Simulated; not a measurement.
# Hg3W: one candidate structure, part 2 of 3

Where does Hg3W go from the start given, ReO3 type (Pm-3m, No. 221)?

DFT PBE, scalar-relativistic, plane waves, PAW. The steps go on from the part before.

**3. Coarse relaxation**

input.yaml reads:

```yaml
crystal:
  lattice:
    - [4.8663311253, 0.0, 0.0]
    - [0.0, 4.8663311253, 0.0]
    - [0.0, 0.0, 4.8663311253]
  atoms:
    - { symbol: Hg, position: [0.5, 0.0, 0.0] }
    - { symbol: Hg, position: [0.0, 0.5, 0.0] }
    - { symbol: Hg, position: [0.0, 0.0, 0.5] }
    - { symbol: W, position: [0.0, 0.0, 0.0] }
basis:
  ecutwfc: 420
kpoints:
  mp_grid: { grid: [4, 4, 4] }
hamiltonian:
  xc: pbe
scf:
  occupations: { method: gaussian, width: 0.1 }
  lower_state_search: "off"
output:
  forces: true
  stress: true
  eigenvalues: true
relax:
  adjacent_minimum: "off"
  f_tol: 0.04
  max_steps: 70
  cell: { stress_tol: 0.4 }
```

Launch:

```console
> dft run input.yaml --threads 1 --pin off --max-ram 2560MiB --backend cpu --events-out ev --progress --plain --runs-dir out
```

Log:

```text
Warning: RAYON_NUM_THREADS=1 ignored (pool sized by the plan → 1); use --threads N
Engine: dft, aarch64-unknown-linux-gnu
Pseudopotentials: kind: paw
Pseudopotential: Hg, paw, valence charge 20, recommended cutoff 420 eV (normal), Hg.paw
Pseudopotential: W, paw, valence charge 14, recommended cutoff 420 eV (normal), W.paw
Functional definition: PBE
  parameter kappa = 0.804
  parameter beta = 0.06672455060314922
  exchange = pbe_x(kappa = kappa, mu = beta*pi^2/3)
  correlation = pbe_c(beta = beta)
Crystal: 4 atoms, lattice volume = 115.240 Å³
Basis set: ecut = 420 eV, 2301 PW (Γ), exchange–correlation on 72×72×72 points (8 copies of the dense FFT grid, shifted against one another)
Bands: 45, of which v1, the nominal top of the filled ones, is band 37 counted from 1 (36 counted from 0)
Symmetry: 48 space group operations
Space group: Pm-3m (ITA 221), of the structure as read, at distance tolerance 4.9e-5 Å
k-points: 10 of 64
Non-local potential: Hg, projectors of the file, l = 0: 3, l = 1: 2, l = 2: 2, l = 3: 1
Non-local potential: W, projectors of the file, l = 0: 3, l = 1: 2, l = 2: 2, l = 3: 1
PAW form: soft (Blöchl's): semilocal exchange-correlation on the pseudo side does not see the compensation charge
PAW one-centre angular grid: Hg, 590 points (default); XC on 64 Gauss nodes
PAW one-centre angular grid: W, 590 points (default); XC on 64 Gauss nodes
Initial density: superposition of atomic densities (neutral atoms: chi_scale 0, normalization atom), corrected by the library's trained network
Initial wavefunctions: pseudopotential atomic-orbital guess
Functional: x = pbe(κ = 0.804, μ = 0.2195149727645171), c = pbe(β = 0.06672455060314922)
SCF iter   1: F=—  HF=-51818.269115 eV  |F-HF|=—  |Δ(HF+E_count)|=         —  Δρ=7.61e-3  dr2=5.14e-2  ethr=1.77e-3  ⟨swp⟩=6.8  Hψ=1727  notcnv=0  defer=4
preconditioner: auto → LDOS  [insulator: Δε(μ)=0.111 eV  Ē_g=9.909 eV  σ=0.100 eV  W_gap=0.53  n_scr=26 (ndim 8)  ℏωp=22.4 eV  f_vac=0.220  D(μ)=5.89/eV (n_scr^D=56)  ε∞_Penn≈6.1  β→1.0]
SCF iter   2: F=—  HF=-51818.265207 eV  |F-HF|=—  |Δ(HF+E_count)|=   3.91e-3  Δρ=1.77e-3  dr2=2.65e-3  ethr=6.95e-5  ⟨swp⟩=2.0  Hψ=822  notcnv=0  defer=12
SCF iter   3: F=—  HF=-51818.265935 eV  |F-HF|=—  |Δ(HF+E_count)|=   7.28e-4  Δρ=8.92e-4  dr2=1.62e-3  ethr=3.58e-6  ⟨swp⟩=2.1  Hψ=773  notcnv=0  defer=12
SCF iter   4: F=—  HF=-51818.265724 eV  |F-HF|=—  |Δ(HF+E_count)|=   2.12e-4  Δρ=3.65e-4  dr2=2.47e-4  ethr=2.19e-6  ⟨swp⟩=2.0  Hψ=642  notcnv=0  defer=12
SCF iter   5: F=—  HF=-51818.265692 eV  |F-HF|=—  |Δ(HF+E_count)|=   3.17e-5  Δρ=2.14e-4  dr2=5.51e-5  ethr=3.34e-7  ⟨swp⟩=2.0  Hψ=636  notcnv=0  defer=12
SCF iter   6: F=—  HF=-51818.265699 eV  |F-HF|=—  |Δ(HF+E_count)|=   6.75e-6  Δρ=4.19e-5  dr2=3.76e-6  ethr=7.45e-8  ⟨swp⟩=2.7  Hψ=883  notcnv=0  defer=12
SCF iter   7: F=-51818.265699 eV  HF=-51818.265699 eV  |F-HF|=2.68e-8  |Δ(HF+E_count)|=   1.89e-8  Δρ=4.63e-6  dr2=1.73e-8  ethr=1.35e-10  ⟨swp⟩=9.4  Hψ=2172  notcnv=0
SCF 1 converged in 7 iterations: F = -51818.265699 eV  dr2 = 1.73e-8
relax step   1: F+E_penalty+E_count = -51818.26569860 eV  Δ(F+E_penalty+E_count) = +0.000e0 eV  max|allowed force component| = 4.063e-29 eV/Å  Δτ_max = 0.0000 Å  P = +22.458 GPa  Ω = 115.240 Å³  (7 SCF iters, dr2 threshold 1.00e-7 eV, accepted)
Crystal: 4 atoms, lattice volume = 132.929 Å³
Basis set: ecut = 420 eV, 2553 PW (Γ), exchange–correlation on 72×72×72 points (8 copies of the dense FFT grid, shifted against one another)
Initial density: handed on by an earlier stage of this run
Initial wavefunctions: those handed on with the density
iter 1 solved again at ethr=7.85e-4 eV; its pass at ethr=3.10e-3 eV (dr2=5.81e-1 eV) is discarded
SCF iter   1: F=—  HF=-51819.958748 eV  |F-HF|=—  |Δ(HF+E_count)|=         —  Δρ=1.30e-2  dr2=5.81e-1  ethr=7.85e-4  ⟨swp⟩=1.4  Hψ=2278  notcnv=0
preconditioner: auto → LDOS  [metal: Δε(μ)=0.124 eV  Ē_g=9.414 eV  σ=0.100 eV  W_gap=0.48  n_scr=32 (ndim 8)  ℏωp=20.9 eV  f_vac=0.266  D(μ)=8.63/eV (n_scr^D=80)  β→1.0]
SCF iter   2: F=—  HF=-51819.873850 eV  |F-HF|=—  |Δ(HF+E_count)|=   8.49e-2  Δρ=8.21e-3  dr2=1.90e-1  ethr=7.85e-4  ⟨swp⟩=2.0  Hψ=556  notcnv=0
SCF iter   3: F=—  HF=-51819.864567 eV  |F-HF|=—  |Δ(HF+E_count)|=   9.28e-3  Δρ=6.32e-3  dr2=7.12e-2  ethr=2.56e-4  ⟨swp⟩=2.7  Hψ=834  notcnv=0  defer=12
SCF iter   4: F=—  HF=-51819.847668 eV  |F-HF|=—  |Δ(HF+E_count)|=   1.69e-2  Δρ=1.57e-3  dr2=4.12e-3  ethr=9.62e-5  ⟨swp⟩=2.0  Hψ=619  notcnv=0  defer=12
SCF iter   5: F=—  HF=-51819.848046 eV  |F-HF|=—  |Δ(HF+E_count)|=   3.79e-4  Δρ=2.08e-4  dr2=5.71e-5  ethr=5.57e-6  ⟨swp⟩=2.9  Hψ=741  notcnv=0  defer=13
SCF iter   6: F=—  HF=-51819.848037 eV  |F-HF|=—  |Δ(HF+E_count)|=   8.80e-6  Δρ=4.94e-5  dr2=3.57e-6  ethr=7.72e-8  ⟨swp⟩=2.0  Hψ=642  notcnv=0  defer=13
SCF iter   7: F=-51819.848037 eV  HF=-51819.848037 eV  |F-HF|=9.97e-9  |Δ(HF+E_count)|=   1.92e-8  Δρ=7.23e-6  dr2=9.00e-8  ethr=5.41e-10  ⟨swp⟩=10.4  Hψ=2091  notcnv=0
SCF 2 converged in 7 iterations: F = -51819.848037 eV  dr2 = 9.00e-8
relax step   2: F+E_penalty+E_count = -51819.84803744 eV  Δ(F+E_penalty+E_count) = -1.582e0 eV  max|allowed force component| = 8.037e-30 eV/Å  Δτ_max = 0.0000 Å  P = +8.037 GPa  Ω = 132.929 Å³  energy of the carried Pulay correction = -4.890e-3 eV  (7 SCF iters, dr2 threshold 4.00e-7 eV, accepted)
Crystal: 4 atoms, lattice volume = 145.327 Å³
Basis set: ecut = 420 eV, 2897 PW (Γ), exchange–correlation on 72×72×72 points (8 copies of the dense FFT grid, shifted against one another)
iter 1 solved again at ethr=2.22e-4 eV; its pass at ethr=3.10e-3 eV (dr2=1.64e-1 eV) is discarded
SCF iter   1: F=—  HF=-51820.268216 eV  |F-HF|=—  |Δ(HF+E_count)|=         —  Δρ=6.68e-3  dr2=1.65e-1  ethr=2.22e-4  ⟨swp⟩=1.3  Hψ=1983  notcnv=0
preconditioner: auto → LDOS  [insulator: Δε(μ)=0.160 eV  Ē_g=8.948 eV  σ=0.100 eV  W_gap=0.51  n_scr=32 (ndim 8)  ℏωp=20.0 eV  f_vac=0.281  D(μ)=8.12/eV (n_scr^D=80)  ε∞_Penn≈6.0  β→1.0]
SCF iter   2: F=—  HF=-51820.242739 eV  |F-HF|=—  |Δ(HF+E_count)|=   2.55e-2  Δρ=3.96e-3  dr2=4.37e-2  ethr=2.22e-4  ⟨swp⟩=2.1  Hψ=601  notcnv=0
SCF iter   3: F=—  HF=-51820.242351 eV  |F-HF|=—  |Δ(HF+E_count)|=   3.88e-4  Δρ=3.35e-3  dr2=2.10e-2  ethr=5.91e-5  ⟨swp⟩=2.3  Hψ=755  notcnv=0  defer=1
SCF iter   4: F=—  HF=-51820.237266 eV  |F-HF|=—  |Δ(HF+E_count)|=   5.08e-3  Δρ=7.47e-4  dr2=1.09e-3  ethr=2.84e-5  ⟨swp⟩=2.0  Hψ=621  notcnv=0  defer=1
SCF iter   5: F=—  HF=-51820.237337 eV  |F-HF|=—  |Δ(HF+E_count)|=   7.10e-5  Δρ=1.04e-4  dr2=1.22e-5  ethr=1.48e-6  ⟨swp⟩=2.5  Hψ=646  notcnv=0  defer=1
SCF iter   6: F=—  HF=-51820.237297 eV  |F-HF|=—  |Δ(HF+E_count)|=   4.02e-5  Δρ=3.24e-5  dr2=2.07e-6  ethr=1.65e-8  ⟨swp⟩=2.0  Hψ=743  notcnv=0  defer=1
SCF iter   7: F=-51820.237297 eV  HF=-51820.237297 eV  |F-HF|=4.24e-9  |Δ(HF+E_count)|=   1.60e-7  Δρ=5.28e-6  dr2=2.75e-8  ethr=5.41e-10  ⟨swp⟩=9.6  Hψ=1887  notcnv=0
SCF 3 converged in 7 iterations: F = -51820.237297 eV  dr2 = 2.75e-8
relax step   3: F+E_penalty+E_count = -51820.23729706 eV  Δ(F+E_penalty+E_count) = -3.893e-1 eV  max|allowed force component| = 6.976e-30 eV/Å  Δτ_max = 0.0000 Å  P = +2.520 GPa  Ω = 145.327 Å³  energy of the carried Pulay correction = -7.926e-3 eV  (7 SCF iters, dr2 threshold 4.00e-7 eV, accepted)
Crystal: 4 atoms, lattice volume = 151.788 Å³
Basis set: ecut = 420 eV, 2945 PW (Γ), exchange–correlation on 72×72×72 points (8 copies of the dense FFT grid, shifted against one another)
iter 1 solved again at ethr=4.04e-5 eV; its pass at ethr=3.10e-3 eV (dr2=2.99e-2 eV) is discarded
SCF iter   1: F=—  HF=-51820.300077 eV  |F-HF|=—  |Δ(HF+E_count)|=         —  Δρ=2.80e-3  dr2=3.00e-2  ethr=4.04e-5  ⟨swp⟩=1.6  Hψ=1904  notcnv=0
preconditioner: auto → LDOS  [insulator: Δε(μ)=0.172 eV  Ē_g=8.707 eV  σ=0.100 eV  W_gap=0.54  n_scr=32 (ndim 8)  ℏωp=19.5 eV  f_vac=0.294  D(μ)=8.13/eV (n_scr^D=80)  ε∞_Penn≈6.0  β→1.0]
SCF iter   2: F=—  HF=-51820.295367 eV  |F-HF|=—  |Δ(HF+E_count)|=   4.71e-3  Δρ=1.66e-3  dr2=7.31e-3  ethr=4.04e-5  ⟨swp⟩=2.8  Hψ=662  notcnv=0
SCF iter   3: F=—  HF=-51820.295456 eV  |F-HF|=—  |Δ(HF+E_count)|=   8.92e-5  Δρ=1.43e-3  dr2=4.01e-3  ethr=9.87e-6  ⟨swp⟩=2.0  Hψ=661  notcnv=0
SCF iter   4: F=—  HF=-51820.294480 eV  |F-HF|=—  |Δ(HF+E_count)|=   9.76e-4  Δρ=3.21e-4  dr2=2.31e-4  ethr=5.41e-6  ⟨swp⟩=2.0  Hψ=630  notcnv=0
SCF iter   5: F=—  HF=-51820.294444 eV  |F-HF|=—  |Δ(HF+E_count)|=   3.58e-5  Δρ=4.47e-5  dr2=2.18e-6  ethr=3.12e-7  ⟨swp⟩=2.5  Hψ=640  notcnv=0
SCF iter   6: F=—  HF=-51820.294446 eV  |F-HF|=—  |Δ(HF+E_count)|=   2.40e-6  Δρ=1.41e-5  dr2=4.43e-7  ethr=5.41e-10  ⟨swp⟩=6.9  Hψ=1944  notcnv=0
SCF iter   7: F=-51820.294446 eV  HF=-51820.294446 eV  |F-HF|=7.28e-11  |Δ(HF+E_count)|=   7.85e-9  Δρ=2.23e-6  dr2=4.41e-9  ethr=5.41e-10  ⟨swp⟩=4.3  Hψ=1453  notcnv=0
SCF 4 converged in 7 iterations: F = -51820.294446 eV  dr2 = 4.41e-9
relax step   4: F+E_penalty+E_count = -51820.29444646 eV  Δ(F+E_penalty+E_count) = -5.715e-2 eV  max|allowed force component| = 1.150e-29 eV/Å  Δτ_max = 0.0000 Å  P = +0.457 GPa  Ω = 151.788 Å³  energy of the carried Pulay correction = -9.397e-3 eV  (7 SCF iters, dr2 threshold 4.00e-7 eV, accepted)
Crystal: 4 atoms, lattice volume = 153.421 Å³
Basis set: ecut = 420 eV, 2969 PW (Γ), exchange–correlation on 72×72×72 points (8 copies of the dense FFT grid, shifted against one another)
iter 1 solved again at ethr=2.42e-6 eV; its pass at ethr=3.10e-3 eV (dr2=1.79e-3 eV) is discarded
SCF iter   1: F=—  HF=-51820.296707 eV  |F-HF|=—  |Δ(HF+E_count)|=         —  Δρ=6.39e-4  dr2=1.57e-3  ethr=2.42e-6  ⟨swp⟩=2.0  Hψ=1904  notcnv=0
preconditioner: auto → LDOS  [insulator: Δε(μ)=0.175 eV  Ē_g=8.627 eV  σ=0.100 eV  W_gap=0.55  n_scr=32 (ndim 8)  ℏωp=19.4 eV  f_vac=0.297  D(μ)=8.17/eV (n_scr^D=80)  ε∞_Penn≈6.1  β→1.0]
SCF iter   2: F=—  HF=-51820.296459 eV  |F-HF|=—  |Δ(HF+E_count)|=   2.48e-4  Δρ=3.89e-4  dr2=3.86e-4  ethr=2.12e-6  ⟨swp⟩=2.4  Hψ=612  notcnv=0
SCF iter   3: F=—  HF=-51820.296428 eV  |F-HF|=—  |Δ(HF+E_count)|=   3.08e-5  Δρ=3.17e-4  dr2=2.07e-4  ethr=5.22e-7  ⟨swp⟩=2.1  Hψ=695  notcnv=0
SCF iter   4: F=—  HF=-51820.296380 eV  |F-HF|=—  |Δ(HF+E_count)|=   4.81e-5  Δρ=7.40e-5  dr2=1.24e-5  ethr=2.80e-7  ⟨swp⟩=2.2  Hψ=689  notcnv=0
SCF iter   5: F=-51820.296380 eV  HF=-51820.296380 eV  |F-HF|=9.84e-8  |Δ(HF+E_count)|=   4.05e-7  Δρ=1.01e-5  dr2=1.31e-7  ethr=5.41e-10  ⟨swp⟩=4.9  Hψ=1959  notcnv=0
SCF 5 converged in 5 iterations: F = -51820.296380 eV  dr2 = 1.31e-7
relax step   5: F+E_penalty+E_count = -51820.29638016 eV  Δ(F+E_penalty+E_count) = -1.934e-3 eV  max|allowed force component| = 6.582e-30 eV/Å  Δτ_max = 0.0000 Å  P = -0.003 GPa  Ω = 153.421 Å³  energy of the carried Pulay correction = -9.758e-3 eV  (5 SCF iters, dr2 threshold 4.00e-7 eV, accepted)
Initial wavefunctions: pseudopotential atomic-orbital guess (no wavefunctions were taken with the density)
iter 1 solved again at ethr=4.23e-7 eV; its pass at ethr=3.10e-3 eV (dr2=3.13e-4 eV) is discarded
SCF iter   1: F=—  HF=-51820.275853 eV  |F-HF|=—  |Δ(HF+E_count)|=         —  Δρ=1.15e-3  dr2=2.24e-4  ethr=4.23e-7  ⟨swp⟩=3.0  Hψ=2784  notcnv=0
preconditioner: auto → LDOS  [insulator: Δε(μ)=0.173 eV  Ē_g=8.598 eV  σ=0.100 eV  W_gap=0.54  n_scr=32 (ndim 8)  ℏωp=19.4 eV  f_vac=0.297  D(μ)=8.16/eV (n_scr^D=80)  ε∞_Penn≈6.1  β→1.0]
SCF iter   2: F=—  HF=-51820.317098 eV  |F-HF|=—  |Δ(HF+E_count)|=   4.12e-2  Δρ=2.54e-4  dr2=1.11e-4  ethr=3.02e-7  ⟨swp⟩=3.0  Hψ=941  notcnv=0
SCF iter   3: F=—  HF=-51820.316724 eV  |F-HF|=—  |Δ(HF+E_count)|=   3.74e-4  Δρ=9.30e-5  dr2=1.42e-5  ethr=1.50e-7  ⟨swp⟩=2.5  Hψ=728  notcnv=0
SCF iter   4: F=—  HF=-51820.317065 eV  |F-HF|=—  |Δ(HF+E_count)|=   3.40e-4  Δρ=4.66e-5  dr2=4.08e-6  ethr=1.92e-8  ⟨swp⟩=2.1  Hψ=659  notcnv=0
SCF iter   5: F=—  HF=-51820.317137 eV  |F-HF|=—  |Δ(HF+E_count)|=   7.19e-5  Δρ=6.12e-6  dr2=1.21e-7  ethr=5.51e-9  ⟨swp⟩=2.1  Hψ=660  notcnv=0
SCF iter   6: F=—  HF=-51820.317137 eV  |F-HF|=—  |Δ(HF+E_count)|=   3.42e-7  Δρ=2.73e-6  dr2=2.21e-8  ethr=1.64e-10  ⟨swp⟩=2.0  Hψ=583  notcnv=0
SCF iter   7: F=—  HF=-51820.317137 eV  |F-HF|=—  |Δ(HF+E_count)|=  4.66e-10  Δρ=9.80e-7  dr2=3.41e-9  ethr=2.98e-11  ⟨swp⟩=2.0  Hψ=506  notcnv=0
SCF iter   8: F=-51820.317137 eV  HF=-51820.317137 eV  |F-HF|=2.40e-10  |Δ(HF+E_count)|=  1.38e-10  Δρ=3.96e-7  dr2=7.71e-10  ethr=3.46e-12  ⟨swp⟩=4.4  Hψ=1494  notcnv=0
SCF 6 converged in 8 iterations: F = -51820.317137 eV  dr2 = 7.71e-10
relax step   6: F+E_penalty+E_count = -51820.31713715 eV  Δ(F+E_penalty+E_count) = -2.076e-2 eV  max|allowed force component| = 3.279e-30 eV/Å  Δτ_max = 0.0000 Å  P = +0.285 GPa  Ω = 153.421 Å³  stress off target by 2.85e-1 GPa  SCF on the basis re-selected at this cell (its energy is not comparable with the rows above)  (8 SCF iters)
basis re-selected at this cell: Δ(F+E_penalty+E_count) = -2.076e-2 eV, ΔP = +0.289 GPa vs the last step (what re-selecting the basis moved, of the pressure what is left beyond the Pulay correction that the steps carried, after the strain that the cell walked since its last selection, with what the two solves' SCF thresholds leave and, on support functions, any second-order correction that the steps lacked; it is no measure of the basis error at this ecutwfc). This SCF's stress stands 2.85e-1 GPa from its target on what of the cell is left free (relax.cell.stress_tol is 4.00e-1 GPa) and its largest allowed force component is 3.28e-30 eV/Å (relax.f_tol is 4.00e-2 eV/Å): within both
SCF converged after 8 iterations
Free energy (F): -51820.317137 eV
Harris-Foulkes:  -51820.317137 eV  (|F-HF|=2.40e-10)
Internal energy: -51820.276309 eV  (E = F + TS)
E sigma→0 (E₀):  -51820.296723 eV
Entropy (-TS):   -0.040829 eV (-10.207 meV/atom)
Fermi energy:    7.067213 eV
--- Per-component energies (eV) ---
  E_band       = -1905.154336
  E_kinetic    = 2259.414386
  E_local      = -13194.754341  (includes V_loc(G=0)·N_el)
  E_nonlocal   = 217.229282
  E_hartree    = 5643.118382
  E_xc         = -925.098052
  E_vxc        = -1021.222271  (∫ρ·V_xc dr)
  E_paw        = -38396.159514  (= ΣΔE_a)
  E_vpaw       = -1452.062532  (= ΣTr[D̂ρ^β])
  E_aug_tail   = 0.002718  (compensation charges beyond the density's cutoff)
  E_ewald      = -7424.029170
  E_smearing   = -0.040829  (= −TS)
  E_closure    = 0.000000  (closes the sum)
  Σ components = -51820.317137   (vs F -51820.317137, Δ=0.00e0)
--- Forces (eV/Å), atoms counted from 1 ---
  atom   1  Hg    -0.00000000     0.00000000     0.00000000
  atom   2  Hg    -0.00000000     0.00000000    -0.00000000
  atom   3  Hg    -0.00000000    -0.00000000    -0.00000000
  atom   4  W     -0.00000000     0.00000000     0.00000000
  max |Σ_I F_I| component: 3.71e-30 eV/Å
--- Stress (GPa, compression-positive) ---
        0.285492      -0.000000       0.000000
       -0.000000       0.285492       0.000000
        0.000000       0.000000       0.285492
  P = ⅓ Tr σ = 0.2855 GPa (2.855 kbar)
--- Band table (eV; the first three rows and the last of 10) ---
  k-point 0: bands = ["-107.6110", "-107.6109", "-107.6109", "-66.8309", "-56.1922", "-56.1922", "-56.1922", "-55.9610", "-55.9610", "-55.9610", "-55.9608", "-55.9608", "-55.9608", "-31.0957", "-31.0957", "-31.0957", "-1.1683", "-0.4264", "-0.4264", "-0.1395", "-0.1395", "-0.1395", "0.6248", "0.6248", "0.8276", "0.8276", "0.8276", "0.8371", "0.8371", "0.8371", "1.0421", "1.3132", "4.0993", "4.0993", "7.7310", "7.7310", "7.7310", "7.9293", "7.9293", "7.9293", "11.4228", "11.4228", "11.9624", "12.5727", "12.5727"]
  k-point 1: bands = ["-107.6110", "-107.6109", "-107.6109", "-66.8310", "-56.1922", "-56.1922", "-56.1918", "-55.9610", "-55.9610", "-55.9610", "-55.9608", "-55.9608", "-55.9608", "-31.1013", "-31.0958", "-31.0958", "-1.0072", "-0.4221", "-0.1794", "-0.1304", "0.0005", "0.0005", "0.6366", "0.6842", "0.6978", "0.6978", "0.8276", "0.8278", "0.8343", "0.8343", "0.9958", "1.4896", "3.7151", "4.1026", "6.7081", "7.2888", "7.2888", "7.9202", "8.3752", "8.3752", "11.0271", "11.3875", "11.9582", "12.5587", "12.5587"]
  k-point 2: bands = ["-107.6109", "-107.6109", "-107.6109", "-66.8311", "-56.1922", "-56.1922", "-56.1913", "-55.9610", "-55.9609", "-55.9609", "-55.9609", "-55.9609", "-55.9608", "-31.1069", "-31.0959", "-31.0959", "-0.9093", "-0.4178", "-0.1211", "0.2075", "0.2646", "0.2646", "0.4436", "0.4436", "0.6456", "0.7771", "0.8183", "0.8277", "0.8317", "0.8317", "0.9162", "1.8495", "3.1141", "4.1062", "5.7963", "7.0527", "7.0527", "7.9111", "8.6398", "8.6398", "10.6047", "11.2687", "11.6104", "12.3615", "12.3615"]
  k-point 9: bands = ["-107.6109", "-107.6109", "-107.6109", "-66.8316", "-56.1920", "-56.1909", "-56.1909", "-55.9618", "-55.9618", "-55.9618", "-55.9601", "-55.9601", "-55.9601", "-31.1073", "-31.1073", "-31.1073", "0.0202", "0.0202", "0.0202", "0.4327", "0.4327", "0.4327", "0.4534", "0.4534", "0.4534", "0.6155", "0.9035", "0.9035", "0.9440", "0.9440", "0.9440", "3.8623", "4.0229", "4.0229", "4.0229", "5.7562", "5.7562", "5.7562", "5.9981", "5.9981", "10.1846", "10.1846", "10.1846", "12.3547", "16.1179"]
--- Relaxed structure (5 steps of the walk, 5 accepted, 1 SCFs on fresh bases) ---
  F+E_penalty+E_count = -51820.31713715 eV   max|allowed force component| = 3.279e-30 eV/Å   (the final SCF, on the basis selected at the relaxed cell)
  cell:  # Å, volume = 153.4206 Å³
    - [5.353378097548116, -1.671145462161008e-33, 6.227173486852062e-33]
    - [-2.6983080991675335e-33, 5.353378097548116, 0.0]
    - [2.1185229388259598e-33, 0.0, 5.353378097548116]
  atoms:
    - { symbol: Hg, position: [0.5, 1.0761619828715217e-46, -7.526505423619623e-48] }
    - { symbol: Hg, position: [5.127431819840868e-47, 0.5, -4.499342100097116e-48] }
    - { symbol: Hg, position: [1.2662490090532786e-46, -8.58624450768533e-47, 0.5] }
    - { symbol: W, position: [-7.283310024532208e-47, -2.4371436375526043e-47, 1.6497587700356094e-47] }
```

Wall time 28 s (1 thread of Arm Neoverse V1, shared host); peak memory 0.36 GiB.

Step by step:

| step | E - E(step 1) (eV/cell) | largest force component (eV/Å) | pressure (GPa) | volume (Å³) |
| --- | --- | --- | --- | --- |
| 1 | 0.0000 | 0.0000 | 22.46 | 115.24 |
| 2 | -1.5823 | 0.0000 | 8.04 | 132.93 |
| 3 | -1.9716 | 0.0000 | 2.52 | 145.33 |
| 4 | -2.0287 | 0.0000 | 0.46 | 151.79 |
| 5 | -2.0307 | 0.0000 | 0.00 | 153.42 |
| 6 | -2.0514 | 0.0000 | 0.29 | 153.42 |

Step 1 is the start. Step 6 repeats the geometry before it on a plane-wave basis chosen anew for that cell, so its energy need not be comparable with the rows above.

|  | before | after | change |
| --- | --- | --- | --- |
| a (Å) | 4.866 | 5.353 | +10.0 % |
| b (Å) | 4.866 | 5.353 | +10.0 % |
| c (Å) | 4.866 | 5.353 | +10.0 % |
| volume (Å³/atom) | 28.81 | 38.36 | +33.1 % |
| shortest distance (Å) | 2.433 | 2.677 | +10.0 % |
| space group (0.01 Å) | Pm-3m | Pm-3m | same |

The run keeps the 48 symmetry operations of the start, so it could not have lowered the symmetry.

(Part 2 of 3 ends here.)
